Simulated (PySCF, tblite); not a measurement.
# C5H9FGeO: geometry, infrared bands and NMR shifts

Wanted: the infrared bands and NMR shifts of C5H9FGeO (`FCO[C]1=CC[CH2][GeH2]1`), by calculation.

Computed with tblite 0.8.0 and PySCF 2.14.0, with density-fitted response routines of our own, on a single molecule in the gas phase. Atoms count from 0, in the outputs and in this text.

## 1. The starting structure

17 atoms, charge 0, multiplicity 1; geometry from: force field or distance geometry start.

Bonds of the start (Å): F0–C1 1.39, C1–O2 1.40, O2–C3 1.41, C3–C4 1.31, C4–C5 1.51, C5–C6 1.54, C6–Ge7 1.94, Ge7–C3 1.90, C1–H8 1.11, C1–H9 1.13, C4–H10 1.08, C5–H11 1.11, C5–H12 1.12, C6–H13 1.11, C6–H14 1.11, Ge7–H15 1.56, Ge7–H16 1.55.

## 2. Relaxing the molecule with GFN2-xTB

The job: settings as JSON, then the geometry in Å.

```
{"job": {"kind": "relax", "xc": "GFN2-xTB", "basis": "xTB"}, "charge": 0, "multiplicity": 1}
F      4.040300     0.554100     0.719300
C      2.805400    -0.082800     0.678400
O      1.811300     0.834900     0.306400
C      0.454600     0.493200     0.169000
C     -0.468900     1.361200    -0.175700
C     -1.886700     0.870300    -0.351800
C     -2.035400    -0.539800     0.236500
Ge    -0.245600    -1.239500     0.492400
H      2.865400    -0.923400    -0.043800
H      2.584200    -0.492300     1.703000
H     -0.207900     2.385000    -0.418300
H     -2.125600     0.848100    -1.432100
H     -2.586800     1.573600     0.163200
H     -2.534600    -0.493300     1.226700
H     -2.621900    -1.190400    -0.438400
H     -0.007800    -1.724200     1.952600
H      0.153100    -2.222600    -0.637500
```

Started as:

```sh
OMP_NUM_THREADS=1 python probes_run.py task.json out
```

One launch serves the whole session: the jobs run in the order shown.

Standard output:

```text
step      E/eV     max force
  0    -706.34939    2.623
  1    -706.49371    1.675
  2    -706.58239    0.683
  3    -706.62383    0.432
  4    -706.64688    0.344
  5    -706.66558    0.285
  6    -706.68268    0.273
  7    -706.69772    0.366
  8    -706.70930    0.339
  9    -706.71686    0.203
 10    -706.72178    0.171
 11    -706.72507    0.116
 12    -706.72691    0.085
 13    -706.72788    0.076
 14    -706.72858    0.065
 15    -706.72919    0.066
 16    -706.72968    0.045
 17    -706.73000    0.044
 18    -706.73019    0.030
 19    -706.73032    0.032
 20    -706.73044    0.030
 21    -706.73056    0.029
 22    -706.73069    0.030
 23    -706.73081    0.026
 24    -706.73093    0.031
 25    -706.73106    0.036
 26    -706.73120    0.029
 27    -706.73132    0.026
 28    -706.73144    0.026
 29    -706.73156    0.042
 30    -706.73170    0.042
 31    -706.73181    0.028
 32    -706.73189    0.027
 33    -706.73196    0.021
 34    -706.73202    0.025
 35    -706.73210    0.021
 36    -706.73217    0.022
 37    -706.73224    0.022
 38    -706.73232    0.026
 39    -706.73243    0.033
 40    -706.73258    0.028
 41    -706.73271    0.026
 42    -706.73280    0.025
 43    -706.73288    0.025
 44    -706.73300    0.035
 45    -706.73322    0.044
 46    -706.73352    0.059
 47    -706.73381    0.055
 48    -706.73405    0.031
 49    -706.73430    0.043
 50    -706.73467    0.059
 51    -706.73531    0.111
 52    -706.73624    0.148
 53    -706.73733    0.135
 54    -706.73840    0.072
 55    -706.73931    0.083
 56    -706.73944    0.117
 57    -706.74058    0.088
 58    -706.74112    0.054
 59    -706.74194    0.044
 60    -706.74225    0.044
 61    -706.74293    0.052
 62    -706.74342    0.047
 63    -706.74384    0.041
 64    -706.74420    0.052
 65    -706.74467    0.056
 66    -706.74516    0.049
 67    -706.74558    0.041
 68    -706.74588    0.041
 69    -706.74612    0.037
 70    -706.74635    0.039
 71    -706.74655    0.036
 72    -706.74668    0.027
 73    -706.74678    0.026
 74    -706.74687    0.025
 75    -706.74700    0.030
 76    -706.74714    0.027
 77    -706.74726    0.028
 78    -706.74740    0.030
 79    -706.74759    0.038
 80    -706.74788    0.049
 81    -706.74828    0.048
 82    -706.74877    0.053
 83    -706.74926    0.059
 84    -706.74945    0.117
 85    -706.74987    0.081
 86    -706.75044    0.034
 87    -706.75076    0.031
 88    -706.75120    0.033
 89    -706.75136    0.035
 90    -706.75179    0.035
 91    -706.75216    0.035
 92    -706.75255    0.037
 93    -706.75286    0.039
 94    -706.75317    0.045
 95    -706.75354    0.061
 96    -706.75411    0.072
 97    -706.75485    0.072
 98    -706.75554    0.053
 99    -706.75596    0.037
100    -706.75605    0.077
101    -706.75623    0.053
102    -706.75644    0.028
103    -706.75673    0.036
104    -706.75705    0.051
105    -706.75735    0.040
106    -706.75766    0.049
107    -706.75793    0.047
108    -706.75813    0.102
109    -706.75870    0.059
110    -706.75980    0.059
111    -706.74984    0.547
112    -706.76154    0.152
113    -706.76257    0.085
114    -706.75941    0.471
115    -706.76476    0.070
116    -706.76591    0.069
117    -706.76167    0.509
118    -706.76817    0.082
119    -706.76929    0.091
120    -706.76882    0.454
121    -706.77282    0.104
122    -706.77440    0.115
123    -706.77275    0.756
124    -706.78217    0.100
125    -706.78657    0.140
126    -706.78957    0.835
127    -706.79889    0.207
128    -706.80596    0.238
129    -706.81388    0.852
130    -706.82713    0.247
131    -706.83800    0.211
132    -706.85104    0.677
133    -706.87037    0.309
134    -706.88749    0.324
135    -706.89517    0.675
136    -706.91634    0.409
137    -706.92407    0.182
138    -706.92964    0.240
139    -706.93328    0.194
140    -706.93734    0.163
141    -706.93941    0.181
142    -706.94279    0.178
143    -706.94508    0.145
144    -706.94697    0.111
145    -706.94918    0.127
146    -706.95032    0.098
147    -706.95139    0.098
148    -706.95228    0.084
149    -706.95315    0.106
150    -706.95416    0.109
151    -706.95532    0.105
152    -706.95629    0.100
153    -706.95737    0.076
154    -706.95854    0.082
155    -706.95988    0.096
156    -706.96133    0.108
157    -706.96322    0.123
158    -706.96548    0.141
159    -706.96848    0.139
160    -706.97129    0.204
161    -706.97455    0.132
162    -706.97698    0.175
163    -706.98039    0.106
164    -706.98292    0.101
165    -706.98503    0.106
166    -706.98622    0.213
167    -706.98838    0.125
168    -706.99021    0.103
169    -706.99248    0.092
170    -706.99390    0.097
171    -706.99609    0.137
172    -707.00091    0.282
173    -707.00518    0.232
174    -707.00311    0.780
175    -707.01918    0.194
176    -707.02776    0.185
177    -707.03044    0.487
178    -707.04108    0.147
179    -707.04565    0.140
180    -707.05031    0.376
181    -707.05625    0.103
182    -707.05792    0.084
183    -707.05935    0.061
184    -707.05997    0.088
185    -707.06040    0.071
186    -707.06086    0.039
187    -707.06125    0.029
188    -707.06145    0.029
189    -707.06158    0.021
190    -707.06165    0.014
191    -707.06169    0.013
192    -707.06174    0.016
193    -707.06179    0.020
194    -707.06185    0.019
195    -707.06189    0.013
196    -707.06193    0.015
197    -707.06196    0.016
198    -707.06198    0.014
199    -707.06202    0.015
200    -707.06206    0.013
201    -707.06211    0.013
202    -707.06213    0.010
```

Along the way: (not every step is listed)

```csv
step,energy from step 0 (eV),largest force (eV/Å)
0,0.0000,2.6226
1,-0.1443,1.6745
2,-0.2330,0.6828
3,-0.2744,0.4318
4,-0.2975,0.3440
5,-0.3162,0.2847
6,-0.3333,0.2731
7,-0.3483,0.3659
8,-0.3599,0.3387
26,-0.3818,0.0289
44,-0.3836,0.0352
62,-0.3940,0.0468
80,-0.3985,0.0493
98,-0.4062,0.0534
116,-0.4165,0.0689
134,-0.5381,0.3242
152,-0.6069,0.0996
170,-0.6445,0.0971
188,-0.7121,0.0289
197,-0.7126,0.0157
198,-0.7126,0.0139
199,-0.7126,0.0146
200,-0.7127,0.0133
201,-0.7127,0.0128
202,-0.7127,0.0098
```

Distances of close pairs at the start and the end, largest changes first:

```csv
bond,before (Å),after (Å),change (Å)
C3–Ge7,1.897,1.958,+0.061
Ge7–H15,1.557,1.508,-0.049
Ge7–H16,1.550,1.501,-0.048
C1–O2,1.403,1.358,-0.046
C6–Ge7,1.939,1.983,+0.044
C1–H9,1.125,1.095,-0.031
C5–H12,1.118,1.093,-0.025
O2–C3,1.406,1.386,-0.020
```

The final coordinates are the input of the step that follows.

## 3. Vibrational analysis with GFN2-xTB

The job: settings as JSON, then the geometry in Å.

```
{"job": {"kind": "ir", "xc": "GFN2-xTB", "basis": "xTB"}, "charge": 0, "multiplicity": 1}
F      2.712162    -1.050995     0.310233
C      2.601093     0.080791     1.107296
O      1.802066     1.008295     0.520694
C      0.516179     0.564155     0.257658
C     -0.475575     1.408590    -0.006364
C     -1.821745     0.856409    -0.373929
C     -1.929903    -0.633922    -0.015610
Ge    -0.062190    -1.295917     0.063014
H      2.212428    -0.286697     2.071046
H      3.605750     0.502902     1.211398
H     -0.347537     2.481145    -0.001568
H     -1.962442     0.991538    -1.450244
H     -2.606448     1.434622     0.120889
H     -2.379076    -0.736725     0.972973
H     -2.582172    -1.153802    -0.712889
H      0.242334    -2.184867     1.242546
H      0.468077    -1.973491    -1.167378
```

Standard output:

```text
mode    cm-1     km/mol
  1      67.1      1.76
  2     101.9      0.20
  3     144.8     13.24
  4     180.1      8.20
  5     242.9      3.90
  6     270.4      4.51
  7     349.0      3.23
  8     367.4     21.43
  9     449.3     21.65
 10     507.8     35.57
 11     560.6     13.03
 12     582.4     24.56
 13     609.7     32.10
 14     618.6     87.33
 15     669.1     98.79
 16     757.5     76.54
 17     820.4     15.50
 18     834.3    136.25
 19     906.5    217.25
 20     921.2      9.19
 21     945.0      3.45
 22    1035.5      0.83
 23    1087.9      5.11
 24    1100.8     31.57
 25    1116.3      8.59
 26    1148.4    247.23
 27    1178.2    121.98
 28    1223.0      6.42
 29    1240.1      9.46
 30    1254.3      5.63
 31    1312.6      1.90
 32    1320.9      7.53
 33    1429.3      1.35
 34    1462.4      1.56
 35    1483.8      2.16
 36    1672.4     19.03
 37    1929.9    318.19
 38    2003.4    448.03
 39    2854.3     54.72
 40    2931.4     24.75
 41    2960.3     53.63
 42    2964.4     21.90
 43    2969.6     52.59
 44    3010.5     35.80
 45    3072.5     49.72
```

The strongest bands and the atoms that carry them (share of the mass-weighted mode):

```csv
cm⁻¹,km/mol,atoms
619,87.3,"H16 42 %, C6 18 %, H15 18 %"
669,98.8,"H15 33 %, C6 15 %, H13 11 %"
834,136.2,"H15 48 %, H16 45 %"
906,217.2,"C1 57 %, F0 34 %"
1148,247.2,"O2 30 %, C1 17 %, H14 16 %"
1178,122.0,"C3 20 %, H14 16 %, O2 14 %, H12 14 %"
1930,318.2,"H15 80 %, H16 18 %"
2003,448.0,"H16 80 %, H15 18 %"
```

## 4. Nuclear shieldings: PBE0/pcSseg-1

Settings changed since step 3:

```diff
@@ -1,2 +1,2 @@
-{"job": {"kind": "ir", "xc": "GFN2-xTB", "basis": "xTB"}, "charge": 0, "multiplicity": 1}
+{"job": {"kind": "nmr", "xc": "PBE0", "basis": "pcSseg-1"}, "charge": 0, "multiplicity": 1}
 F      2.712162    -1.050995     0.310233
```

Method: GIAO PBE0/pcSseg-1 NMR shielding, non-relativistic, gas phase.

Standard output:

```text
coarse grid: 66048 points
cycle   1  E = -2446.9247190952  dE =  4.695e-01  |g| = 1.078e+00  |ddm| = 3.839e+00
cycle   2  E = -2446.8345224008  dE =  9.020e-02  |g| = 1.259e+00  |ddm| = 1.271e+00
cycle   3  E = -2447.0469977850  dE = -2.125e-01  |g| = 1.303e-01  |ddm| = 8.330e-01
cycle   4  E = -2447.0497642877  dE = -2.767e-03  |g| = 5.747e-02  |ddm| = 1.248e-01
cycle   5  E = -2447.0503130813  dE = -5.488e-04  |g| = 1.462e-02  |ddm| = 4.760e-02
cycle   6  E = -2447.0503581023  dE = -4.502e-05  |g| = 5.131e-03  |ddm| = 1.439e-02
cycle   7  E = -2447.0503630033  dE = -4.901e-06  |g| = 1.096e-03  |ddm| = 4.685e-03
final grid: 140240 points
cycle   8  E = -2447.0503702445  dE =  3.091e-07  |g| = 1.796e-03  |ddm| = 3.540e-03
cycle   9  E = -2447.0503689880  dE =  1.257e-06  |g| = 3.081e-03  |ddm| = 3.609e-03
cycle  10  E = -2447.0503709012  dE = -1.913e-06  |g| = 2.234e-04  |ddm| = 2.301e-03
cycle  11  E = -2447.0503709131  dE = -1.187e-08  |g| = 3.498e-05  |ddm| = 1.924e-04
cycle  12  E = -2447.0503709134  dE = -2.751e-10  |g| = 7.838e-06  |ddm| = 4.491e-05
converged SCF energy = -2447.0503709134

GIAO shielding tensors (ppm)
atom      isotropic    diamagn.    paramagn.     s11        s22        s33       span
  0 F      348.555     477.346    -128.791    239.292    368.711    437.663    198.371
  1 C       80.654     238.910    -158.257     58.850     79.598    103.513     44.663
  2 O      182.309     396.742    -214.432     98.547    167.856    280.525    181.978
  3 C       23.536     260.853    -237.317    -69.159     54.460     85.309    154.468
  4 C       55.649     253.631    -197.982    -47.947     71.800    143.095    191.042
  5 C      154.913     247.389     -92.475    138.554    156.233    169.954     31.400
  6 C      177.570     250.951     -73.381    162.441    176.844    193.425     30.984
  7 Ge    1454.418    2755.563   -1301.146   1352.582   1433.914   1576.757    224.174
  8 H       26.147      28.593      -2.446     22.944     25.187     30.311      7.367
  9 H       25.865      26.039      -0.174     21.140     25.454     31.000      9.860
 10 H       25.565      31.591      -6.026     23.388     24.546     28.762      5.374
 11 H       29.130      29.757      -0.627     24.389     26.987     36.015     11.626
 12 H       29.004      29.081      -0.077     23.570     27.133     36.308     12.738
 13 H       30.599      30.440       0.159     24.910     28.213     38.673     13.763
 14 H       30.584      29.757       0.828     25.410     27.809     38.534     13.124
 15 H       27.106      29.670      -2.564     20.330     22.591     38.397     18.068
 16 H       27.050      29.523      -2.472     20.367     22.438     38.346     17.979
```

Run time: 71 s. Hardware: 1 thread of Arm Neoverse N1, shared host; peak memory 0.94 GiB.

The references, computed at this level on geometries of the same kind, shield at (ppm): ¹H TMS 31.72, ¹³C TMS 186.9, ¹⁹F CFCl3 170.9, ¹⁷O H2O 336.1, ⁷³Ge GeMe4 1331. Their shielding less the atom's gives the shift. The references are single molecules in the gas phase, so shifts against H2O, NH3, PH3, H3PO4 or CFCl3 are not on the usual liquid scales and can be off by tens of ppm. Atoms listed in one row are averaged.

```
   atoms                                                  environment  σ (ppm)  δ (ppm)
      C3                                 alkene carbon bearing oxygen     23.5    163.4
      C4                β carbon of an enol-ether or enamine type C=C     55.6    131.3
      C1                                    sp3 CH2 bonded to F and O     80.7    106.3
      C5                                              allylic sp3 CH2    154.9     32.0
      C6                                         sp3 CH2 bonded to Ge    177.6      9.4
     H10  hydrogen on a β carbon of an enol-ether or enamine type C=C    25.57     6.15
  H8, H9                     hydrogen on an sp3 CH2 bonded to F and O    26.01     5.71
H15, H16  hydrogen on a germanium bonded to 2 C, in a 5-membered ring    27.08     4.64
H11, H12                               hydrogen on an allylic sp3 CH2    29.07     2.65
H13, H14                          hydrogen on an sp3 CH2 bonded to Ge    30.59     1.13
      F0                                    fluorine on an sp3 carbon    348.6   -177.6
      O2                                                 ether oxygen    182.3    153.8
     Ge7           germanium bonded to 2 C, 2 H, in a 5-membered ring     1454     -123
```

The run also stored atomic charges by several schemes (e):

| atoms | Mulliken | IAO | Hirshfeld | ESP fit |
| --- | --- | --- | --- | --- |
| F0 | -0.34 | -0.33 | -0.10 | -0.23 |
| C1 | 0.37 | 0.22 | 0.09 | 0.19 |
| O2 | -0.45 | -0.32 | -0.12 | -0.31 |
| C3 | -0.12 | -0.07 | -0.04 | 0.11 |
| C4 | -0.16 | -0.18 | -0.07 | -0.27 |
| C5 | -0.17 | -0.25 | -0.07 | 0.03 |
| C6 | -0.48 | -0.51 | -0.15 | -0.37 |
| Ge7 | 0.49 | 0.60 | 0.31 | 0.37 |

Mayer bond orders: F0–C1 0.86, C1–O2 1.03, O2–C3 0.90, C3–C4 1.81, C4–C5 1.06, C5–C6 1.01, C6–Ge7 0.94, Ge7–C3 0.82.

Ring of atoms C3, C4, C5, C6, Ge7: NICS(0) -4.7, NICS(1) -3.4, NICS(1)zz -1.2 ppm (means of both faces).

## 5. Outcome

| quantity | value |
| --- | --- |
| strongest single infrared mode (GFN2-xTB) | 2003 cm⁻¹, 448 km/mol |
| zero-point energy (GFN2-xTB) | 78.2 kcal/mol |
| ¹³C shifts against TMS (PBE0/pcSseg-1) | 163.4, 131.3, 106.3, 32.0, 9.4 ppm |
| ¹H shifts against TMS (PBE0/pcSseg-1, means over atoms taken as alike) | 6.15, 5.71, 4.64, 2.65, 1.13 ppm |
| ¹⁹F shifts against CFCl3 (PBE0/pcSseg-1) | -177.6 ppm |
| ¹⁷O shifts against H2O (PBE0/pcSseg-1) | 153.8 ppm |
| ⁷³Ge shifts against GeMe4 (PBE0/pcSseg-1) | -123 ppm |

**Reading.** The optimisation took 202 steps and gained 0.713 eV; among the close pairs (by a distance rule), C3–Ge7 changed most, from 1.897 to 1.958 Å. All 45 modes are real, so the xTB geometry is a minimum. The strongest single mode, at 2003 cm⁻¹, moves mainly H16. GFN2-xTB is a fitted tight-binding method: band positions and strengths are rough. Its intensities can rank the bands wrongly. The most deshielded carbon is C3 (alkene carbon bearing oxygen), at 163.4 ppm: an sp2 carbon further deshielded by the attached heteroatom. The most deshielded hydrogen is H10 (hydrogen on a β carbon of an enol-ether or enamine type C=C), at 6.15 ppm: olefinic region. At PBE0/pcSseg-1: The widest tensor belongs to Ge7: span 224 ppm, with a paramagnetic part of -1301 ppm. Spin-orbit coupling is left out, which matters for shieldings and couplings at and beside the heavy atoms.
